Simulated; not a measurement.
# GaP (oS8 Cmcm): the structure under pressure, part 3 of 3

The task, for GaP (oS8 Cmcm): follow the structure under pressure.

DFT r2SCAN, scalar-relativistic, plane waves, PAW.

### 4 Cell and atoms relaxed at 12 GPa

It takes the final geometry of step 3.

The input, input.yaml:

```yaml
crystal:
  lattice:
    - [2.4468421525, -2.4467001223, 0.0]
    - [2.4468421525, 2.4467001223, 0.0]
    - [0.0, 0.0, 4.8912031555]
  atoms:
    - { symbol: Ga, position: [0.2502897972, 0.7497102028, 0.25] }
    - { symbol: Ga, position: [0.7497102028, 0.2502897972, 0.75] }
    - { symbol: P, position: [0.7502627382, 0.2497372618, 0.25] }
    - { symbol: P, position: [0.2497372618, 0.7502627382, 0.75] }
scf:
  occupations: { method: gaussian, width: 0.1 }
output:
  forces: true
  stress: true
  eigenvalues: true
hamiltonian:
  xc: r2scan
basis:
  ecutwfc: 500
kpoints:
  mp_grid: { grid: [14, 14, 12] }
relax:
  f_tol: 0.005
  max_steps: 60
  cell: { stress_tol: 0.05, p_target: 12 }
```

Launch:

```bash
$ dft run input.yaml --threads 4 --pin off --max-ram 10240MiB --backend cpu --events-out ev --progress --plain --runs-dir out
```

The program printed:

```text
Warning: RAYON_NUM_THREADS=4 ignored (pool sized by the plan → 4); use --threads N
Engine: dft, x86_64-unknown-linux-gnu
Pseudopotentials: kind: paw
Pseudopotential: Ga, paw, valence charge 13, recommended cutoff 500 eV (meta_gga), Ga.paw
Pseudopotential: P, paw, valence charge 5, recommended cutoff 500 eV (meta_gga), P.paw
Functional definition: r2SCAN
  parameter k0 = 0.174
  parameter k1 = 0.065
  parameter a1 = 4.9479
  exchange = r2scan_x(k0 = k0, k1 = k1, a1 = a1)
  correlation = r2scan_c
Crystal: 4 atoms, lattice volume = 58.564 Å³
Basis set: ecut = 500 eV, 1465 PW (Γ), exchange–correlation on 108×108×144 points (64 copies of the dense FFT grid, shifted against one another)
Bands: 22, of which v1, the nominal top of the filled ones, is band 18 counted from 1 (17 counted from 0)
Symmetry: 8 space group operations
Space group: Cmcm (ITA 63), of the structure as read, at distance tolerance 3.9e-5 Å
k-points: 399 of 2352
Non-local potential: Ga, projectors of the file, l = 0: 2, l = 1: 2, l = 2: 3, l = 3: 1
Non-local potential: P, projectors of the file, l = 0: 2, l = 1: 2, l = 2: 2
PAW form: soft (Blöchl's): semilocal exchange-correlation on the pseudo side does not see the compensation charge
PAW frozen core: Ga, regenerated for the run's functional (the file was generated under x = pbe(κ = 0.804, μ = 0.2195149727645171), c = pbe(β = 0.06672455060314922))
PAW frozen core: P, regenerated for the run's functional (the file was generated under x = pbe(κ = 0.804, μ = 0.2195149727645171), c = pbe(β = 0.06672455060314922))
PAW one-centre angular grid: Ga, 590 points (default); XC on 160 Gauss nodes
PAW one-centre angular grid: P, 302 points (default); XC on 160 Gauss nodes
Initial density: superposition of atomic densities (neutral atoms: chi_scale 0, normalization atom), corrected by the library's trained network
Initial wavefunctions: pseudopotential atomic-orbital guess
Functional: x = r2scan, c = r2scan; τ floored in thin density (d = 2e-4 eV/Å³)
SCF iter   1: F=—  HF=-9098.482665 eV  |F-HF|=—  |Δ(HF+E_count)|=         —  Δρ=7.84e-3  dr2=2.43e-2  dr2_τ=1.77e-2  ethr=1.77e-3  ⟨swp⟩=6.2  Hψ=43061  notcnv=0
preconditioner: auto → Kerker (q_TF=auto, 2.516 Å⁻¹)  [metal: Δε(μ)=0.002 eV  Ē_g=14.939 eV  σ=0.100 eV  W_gap=0.01  n_scr=14 (ndim 8)  ℏωp=29.1 eV  f_vac=0.000  D(μ)=1.73/eV (n_scr^D=14)]
SCF iter   2: F=—  HF=-9098.565470 eV  |F-HF|=—  |Δ(HF+E_count)|=   8.28e-2  Δρ=2.12e-3  dr2=1.39e-3  dr2_τ=2.22e-4  ethr=6.76e-5  ⟨swp⟩=2.0  Hψ=20740  notcnv=0  defer=8
SCF iter   3: F=—  HF=-9098.565184 eV  |F-HF|=—  |Δ(HF+E_count)|=   2.86e-4  Δρ=1.90e-3  dr2=9.83e-4  dr2_τ=4.51e-5  ethr=3.86e-6  ⟨swp⟩=2.4  Hψ=15639  notcnv=0  defer=8
SCF iter   4: F=—  HF=-9098.565650 eV  |F-HF|=—  |Δ(HF+E_count)|=   4.66e-4  Δρ=2.94e-4  dr2=3.16e-5  dr2_τ=3.14e-6  ethr=2.73e-6  ⟨swp⟩=2.0  Hψ=11918  notcnv=0  defer=8
SCF iter   5: F=—  HF=-9098.565668 eV  |F-HF|=—  |Δ(HF+E_count)|=   1.80e-5  Δρ=8.05e-5  dr2=2.62e-6  dr2_τ=3.46e-7  ethr=8.79e-8  ⟨swp⟩=2.5  Hψ=15533  notcnv=0  defer=8
SCF iter   6: F=—  HF=-9098.565669 eV  |F-HF|=—  |Δ(HF+E_count)|=   1.38e-6  Δρ=1.94e-5  dr2=2.35e-7  dr2_τ=2.72e-9  ethr=7.27e-9  ⟨swp⟩=2.0  Hψ=12029  notcnv=0  defer=8
SCF iter   7: F=-9098.565669 eV  HF=-9098.565669 eV  |F-HF|=3.17e-9  |Δ(HF+E_count)|=   5.56e-8  Δρ=3.27e-6  dr2=7.14e-9  dr2_τ=7.01e-10  ethr=2.78e-10  ⟨swp⟩=6.0  Hψ=40179  notcnv=0
SCF 1 converged in 7 iterations: F = -9098.565669 eV  dr2 = 7.14e-9
relax step   1: F+E_penalty+E_count = -9098.56566901 eV  Δ(F+E_penalty+E_count) = +0.000e0 eV  max|allowed force component| = 4.743e-4 eV/Å  Δτ_max = 0.0000 Å  P = +18.032 GPa  Ω = 58.564 Å³  (7 SCF iters, dr2 threshold 1.00e-7 eV, accepted)
Crystal: 4 atoms, lattice volume = 60.580 Å³
Basis set: ecut = 500 eV, 1523 PW (Γ), exchange–correlation on 108×108×144 points (64 copies of the dense FFT grid, shifted against one another)
Initial density: handed on by an earlier stage of this run
Initial wavefunctions: those handed on with the density
iter 1 solved again at ethr=1.47e-6 eV; its pass at ethr=3.10e-3 eV (dr2=5.29e-4 eV) is discarded
SCF iter   1: F=—  HF=-9098.734794 eV  |F-HF|=—  |Δ(HF+E_count)|=         —  Δρ=1.25e-3  dr2=5.44e-4  dr2_τ=4.39e-3  ethr=1.47e-6  ⟨swp⟩=2.3  Hψ=57156  notcnv=0
preconditioner: auto → Kerker (q_TF=auto, 2.502 Å⁻¹)  [metal: Δε(μ)=0.017 eV  Ē_g=14.703 eV  σ=0.100 eV  W_gap=0.10  n_scr=14 (ndim 8)  ℏωp=28.6 eV  f_vac=0.000  D(μ)=1.85/eV (n_scr^D=14)]
SCF iter   2: F=—  HF=-9098.756475 eV  |F-HF|=—  |Δ(HF+E_count)|=   2.17e-2  Δρ=1.30e-3  dr2=1.39e-3  dr2_τ=2.93e-5  ethr=1.47e-6  ⟨swp⟩=3.0  Hψ=17434  notcnv=0
SCF iter   3: F=—  HF=-9098.756266 eV  |F-HF|=—  |Δ(HF+E_count)|=   2.08e-4  Δρ=6.23e-4  dr2=2.80e-4  dr2_τ=2.85e-6  ethr=1.47e-6  ⟨swp⟩=2.0  Hψ=11976  notcnv=0
SCF iter   4: F=—  HF=-9098.756289 eV  |F-HF|=—  |Δ(HF+E_count)|=   2.22e-5  Δρ=2.09e-4  dr2=1.16e-5  dr2_τ=9.52e-7  ethr=7.77e-7  ⟨swp⟩=2.0  Hψ=16001  notcnv=0
SCF iter   5: F=—  HF=-9098.756274 eV  |F-HF|=—  |Δ(HF+E_count)|=   1.52e-5  Δρ=7.95e-5  dr2=4.39e-6  dr2_τ=3.90e-7  ethr=3.23e-8  ⟨swp⟩=2.0  Hψ=15996  notcnv=0
SCF iter   6: F=—  HF=-9098.756273 eV  |F-HF|=—  |Δ(HF+E_count)|=   5.24e-7  Δρ=3.42e-5  dr2=1.03e-6  dr2_τ=2.51e-8  ethr=1.22e-8  ⟨swp⟩=3.0  Hψ=16672  notcnv=0
SCF iter   7: F=-9098.756273 eV  HF=-9098.756273 eV  |F-HF|=1.18e-7  |Δ(HF+E_count)|=   1.75e-7  Δρ=1.89e-5  dr2=2.54e-7  dr2_τ=1.77e-9  ethr=1.11e-9  ⟨swp⟩=5.9  Hψ=39734  notcnv=0
SCF 2 converged in 7 iterations: F = -9098.756273 eV  dr2 = 2.54e-7
relax step   2: F+E_penalty+E_count = -9098.75627269 eV  Δ(F+E_penalty+E_count) = -1.906e-1 eV  max|allowed force component| = 4.883e-4 eV/Å  Δτ_max = 0.0003 Å  P = +12.534 GPa  Ω = 60.580 Å³  energy of the carried Pulay correction = -7.104e-4 eV  (7 SCF iters, dr2 threshold 4.00e-7 eV, accepted)
Crystal: 4 atoms, lattice volume = 60.783 Å³
iter 1 solved again at ethr=1.90e-8 eV; its pass at ethr=3.10e-3 eV (dr2=6.84e-6 eV) is discarded
SCF iter   1: F=—  HF=-9098.771568 eV  |F-HF|=—  |Δ(HF+E_count)|=         —  Δρ=1.22e-4  dr2=5.04e-6  dr2_τ=4.17e-5  ethr=1.90e-8  ⟨swp⟩=3.0  Hψ=49613  notcnv=0
preconditioner: auto → Kerker (q_TF=auto, 2.500 Å⁻¹)  [metal: Δε(μ)=0.009 eV  Ē_g=14.674 eV  σ=0.100 eV  W_gap=0.05  n_scr=14 (ndim 8)  ℏωp=28.6 eV  f_vac=0.000  D(μ)=1.83/eV (n_scr^D=14)]
SCF iter   2: F=—  HF=-9098.771771 eV  |F-HF|=—  |Δ(HF+E_count)|=   2.04e-4  Δρ=1.18e-4  dr2=1.12e-5  dr2_τ=2.69e-7  ethr=1.40e-8  ⟨swp⟩=3.0  Hψ=17424  notcnv=0
SCF iter   3: F=—  HF=-9098.771770 eV  |F-HF|=—  |Δ(HF+E_count)|=   1.38e-6  Δρ=6.74e-5  dr2=3.34e-6  dr2_τ=1.71e-8  ethr=1.40e-8  ⟨swp⟩=2.0  Hψ=11915  notcnv=0
SCF iter   4: F=—  HF=-9098.771770 eV  |F-HF|=—  |Δ(HF+E_count)|=   1.57e-7  Δρ=2.08e-5  dr2=1.13e-7  dr2_τ=1.09e-8  ethr=1.11e-9  ⟨swp⟩=4.1  Hψ=46535  notcnv=0
SCF iter   5: F=-9098.771770 eV  HF=-9098.771770 eV  |F-HF|=1.74e-8  |Δ(HF+E_count)|=   1.52e-7  Δρ=7.54e-6  dr2=3.76e-8  dr2_τ=3.62e-9  ethr=3.14e-10  ⟨swp⟩=4.8  Hψ=36831  notcnv=0
SCF 3 converged in 5 iterations: F = -9098.771770 eV  dr2 = 3.76e-8
relax step   3: F+E_penalty+E_count = -9098.77176998 eV  Δ(F+E_penalty+E_count) = -1.550e-2 eV  max|allowed force component| = 5.269e-4 eV/Å  Δτ_max = 0.0002 Å  P = +12.028 GPa  Ω = 60.783 Å³  energy of the carried Pulay correction = -7.806e-4 eV  (5 SCF iters, dr2 threshold 4.00e-7 eV, accepted)
Basis set: ecut = 500 eV, 1523 PW (Γ), exchange–correlation on 108×108×160 points (64 copies of the dense FFT grid, shifted against one another)
Initial wavefunctions: pseudopotential atomic-orbital guess (no wavefunctions were taken with the density)
iter 1 solved again at ethr=4.03e-7 eV; its pass at ethr=3.10e-3 eV (dr2=1.45e-4 eV) is discarded
SCF iter   1: F=—  HF=-9098.772516 eV  |F-HF|=—  |Δ(HF+E_count)|=         —  Δρ=1.69e-4  dr2=8.61e-7  dr2_τ=3.76e-7  ethr=4.03e-7  ⟨swp⟩=3.0  Hψ=64445  notcnv=0
preconditioner: auto → Kerker (q_TF=auto, 2.500 Å⁻¹)  [metal: Δε(μ)=0.009 eV  Ē_g=14.673 eV  σ=0.100 eV  W_gap=0.05  n_scr=14 (ndim 8)  ℏωp=28.6 eV  f_vac=0.000  D(μ)=1.82/eV (n_scr^D=14)]
SCF iter   2: F=—  HF=-9098.772586 eV  |F-HF|=—  |Δ(HF+E_count)|=   7.02e-5  Δρ=9.44e-5  dr2=7.15e-7  dr2_τ=6.53e-7  ethr=2.39e-9  ⟨swp⟩=2.0  Hψ=16093  notcnv=0
SCF iter   3: F=—  HF=-9098.772609 eV  |F-HF|=—  |Δ(HF+E_count)|=   2.31e-5  Δρ=2.42e-5  dr2=4.37e-8  dr2_τ=4.52e-8  ethr=1.99e-9  ⟨swp⟩=2.0  Hψ=15903  notcnv=0
SCF iter   4: F=—  HF=-9098.772610 eV  |F-HF|=—  |Δ(HF+E_count)|=   1.54e-6  Δρ=5.52e-6  dr2=4.24e-9  dr2_τ=2.16e-9  ethr=1.21e-10  ⟨swp⟩=2.0  Hψ=16011  notcnv=0
SCF iter   5: F=—  HF=-9098.772611 eV  |F-HF|=—  |Δ(HF+E_count)|=   8.20e-8  Δρ=1.33e-6  dr2=3.57e-10  dr2_τ=8.55e-11  ethr=1.18e-11  ⟨swp⟩=2.0  Hψ=16047  notcnv=0
SCF iter   6: F=—  HF=-9098.772611 eV  |F-HF|=—  |Δ(HF+E_count)|=  1.76e-10  Δρ=6.62e-7  dr2=5.00e-11  dr2_τ=2.89e-11  ethr=1.00e-12  ⟨swp⟩=2.0  Hψ=11306  notcnv=0
SCF iter   7: F=-9098.772611 eV  HF=-9098.772611 eV  |F-HF|=1.82e-12  |Δ(HF+E_count)|=   1.02e-9  Δρ=4.11e-8  dr2=6.55e-13  dr2_τ=5.65e-14  ethr=1.00e-12  ⟨swp⟩=5.7  Hψ=35958  notcnv=0
SCF 4 converged in 7 iterations: F = -9098.772611 eV  dr2 = 6.55e-13
relax step   4: F+E_penalty+E_count = -9098.77261055 eV  Δ(F+E_penalty+E_count) = -8.406e-4 eV  max|allowed force component| = 5.331e-4 eV/Å  Δτ_max = 0.0000 Å  P = +12.037 GPa  Ω = 60.783 Å³  stress off target by 4.79e-2 GPa  SCF on the basis re-selected at this cell (its energy is not comparable with the rows above)  (7 SCF iters)
basis re-selected at this cell: Δ(F+E_penalty+E_count) = -8.406e-4 eV, ΔP = +0.008 GPa vs the last step (what re-selecting the basis moved, of the pressure what is left beyond the Pulay correction that the steps carried, after the strain that the cell walked since its last selection, with what the two solves' SCF thresholds leave and, on support functions, any second-order correction that the steps lacked; it is no measure of the basis error at this ecutwfc). The dense FFT grid was sized anew with the basis: this SCF ran on 27×27×40 points, the steps before it on 27×27×36, so part of this shift can come from that change (see relax.cell in the input reference). This SCF's stress stands 4.79e-2 GPa from its target on what of the cell is left free (relax.cell.stress_tol is 5.00e-2 GPa) and its largest allowed force component is 5.33e-4 eV/Å (relax.f_tol is 5.00e-3 eV/Å): within both
SCF converged after 7 iterations
Free energy (F): -9098.772611 eV
Harris-Foulkes:  -9098.772611 eV  (|F-HF|=1.82e-12)
Internal energy: -9098.763488 eV  (E = F + TS)
E sigma→0 (E₀):  -9098.768049 eV
Entropy (-TS):   -0.009123 eV (-2.281 meV/atom)
Fermi energy:    11.053101 eV
--- Per-component energies (eV) ---
  E_band       = -3.365602
  E_kinetic    = 377.612888
  E_local      = -3794.760118  (includes V_loc(G=0)·N_el)
  E_nonlocal   = 921.916523
  E_hartree    = 1799.554633
  E_xc         = -244.805523
  E_vxc        = -253.824215  (∫ρ·V_xc dr)
  E_paw        = -5159.515275  (= ΣΔE_a)
  E_vpaw       = -865.621660  (= ΣTr[D̂ρ^β])
  E_aug_tail   = -0.000073  (compensation charges beyond the density's cutoff)
  E_vtau       = 12.201827  (kinetic-family band-sum trace: ∫τ·v_τ [+ j·A + Jᵃ·Aᵃ] dr)
  E_ewald      = -2997.278719
  E_core_change = -1.487824  (= ΣΔE_core)
  E_smearing   = -0.009123  (= −TS)
  E_closure    = 0.000000  (closes the sum)
  Σ components = -9098.772611   (vs F -9098.772611, Δ=0.00e0)
--- Forces (eV/Å), atoms counted from 1 ---
  atom   1  Ga    -0.00000000     0.00053312     0.00000000
  atom   2  Ga     0.00000000    -0.00053312    -0.00000000
  atom   3  P     -0.00000000     0.00022839     0.00000000
  atom   4  P      0.00000000    -0.00022839    -0.00000000
  max |Σ_I F_I| component: 5.42e-20 eV/Å
--- Stress (GPa, compression-positive) ---
       12.028974      -0.000000      -0.000000
       -0.000000      12.033040       0.000000
       -0.000000       0.000000      12.047896
  P = ⅓ Tr σ = 12.0366 GPa (120.366 kbar)
--- Band table (eV; the first three rows and the last of 399) ---
  k-point 0: bands = ["-4.7173", "-4.3735", "-4.3623", "-4.3623", "-4.3211", "-4.3211", "-4.3209", "-4.3201", "-4.2212", "-4.2212", "-3.8945", "0.9837", "4.0494", "7.7500", "7.7503", "8.0839", "10.9673", "10.9736", "10.9739", "14.3870", "14.4104", "18.3993"]
  k-point 1: bands = ["-4.7105", "-4.3726", "-4.3652", "-4.3616", "-4.3218", "-4.3209", "-4.3196", "-4.3196", "-4.2231", "-4.2231", "-3.8537", "0.7220", "4.3534", "7.7889", "7.7892", "8.1565", "10.7540", "10.8856", "10.8859", "14.4251", "14.6862", "18.2334"]
  k-point 2: bands = ["-4.6907", "-4.3765", "-4.3699", "-4.3595", "-4.3244", "-4.3230", "-4.3152", "-4.3152", "-4.2287", "-4.2287", "-3.7284", "0.1367", "5.0515", "7.9046", "7.9049", "8.3887", "10.2559", "10.6418", "10.6421", "14.5393", "15.3361", "17.8095"]
  k-point 398: bands = ["-4.6177", "-4.6177", "-4.3731", "-4.3731", "-4.3044", "-4.3044", "-4.3044", "-4.3044", "-4.2213", "-4.2213", "1.2679", "1.2679", "4.6828", "4.6828", "5.4637", "5.4637", "5.4637", "5.4637", "14.2678", "14.2678", "16.2859", "16.2859"]
--- Relaxed structure (3 steps of the walk, 3 accepted, 1 SCFs on fresh bases) ---
  F+E_penalty+E_count = -9098.77261055 eV   max|allowed force component| = 5.331e-4 eV/Å   (the final SCF, on the basis selected at the relaxed cell)
  cell:  # Å, volume = 60.7830 Å³
    - [2.4773045019960054, -2.477256234925246, -3.386077322785246e-18]
    - [2.4773045019960054, 2.477256234925246, -3.3860773227852644e-18]
    - [-6.7687210918172354e-18, -1.8435672363895255e-32, 4.952243785119783]
  atoms:
    - { symbol: Ga, position: [0.25019406356631707, 0.7498059364336829, 0.25000000000000006] }
    - { symbol: Ga, position: [0.7498059364336829, 0.25019406356631707, 0.7500000000000001] }
    - { symbol: P, position: [0.7501632875428312, 0.24983671245716876, 0.25000000000000006] }
    - { symbol: P, position: [0.24983671245716876, 0.7501632875428312, 0.7500000000000001] }
```

It took 85 s on 4 threads of Intel Xeon at 2.70GHz, shared host; peak memory 0.98 GiB.

Relaxation path:

| step | E - E(step 1) (eV/cell) | largest force component (eV/Å) | pressure (GPa) | volume (Å³) |
| --- | --- | --- | --- | --- |
| 1 | 0.0000 | 0.0005 | 18.03 | 58.56 |
| 2 | -0.1906 | 0.0005 | 12.53 | 60.58 |
| 3 | -0.2061 | 0.0005 | 12.03 | 60.78 |
| 4 | -0.2069 | 0.0005 | 12.04 | 60.78 |

Step 1 is the start. Step 4 repeats the geometry before it on a plane-wave basis chosen anew for that cell, so its energy need not be comparable with the rows above.

Lengths and angles in the start's conventional setting:

«Before» is this run's own start.

|  | before | after | change |
| --- | --- | --- | --- |
| a (Å) | 4.894 | 4.955 | +1.2 % |
| b (Å) | 4.893 | 4.955 | +1.2 % |
| c (Å) | 4.891 | 4.952 | +1.2 % |
| volume (Å³/atom) | 14.64 | 15.20 | +3.8 % |
| shortest distance (Å) | 2.446 | 2.476 | +1.2 % |
| space group (0.01 Å) | Fm-3m | Fm-3m | same |

### 5 Results

The summary covers parts 1 to 3.

| step | volume (Å³/atom) | pressure (GPa) | energy above the lowest (meV/atom) | gap on the mesh (eV) | time |
| --- | --- | --- | --- | --- | --- |
| 2 | 14.06 | 24.0 | 129.7 | 0.00 | 2.9 min |
| 3 | 14.64 | 18.0 | 51.7 | 0.00 | 3.4 min |
| 4 | 15.20 | 12.0 | 0.0 | 0.00 | 85 s |

What this shows: From 12 to 24 GPa the volume falls by 7.5 %; both ends are metals on the mesh. The space group found goes Fm-3m → Cmcm.
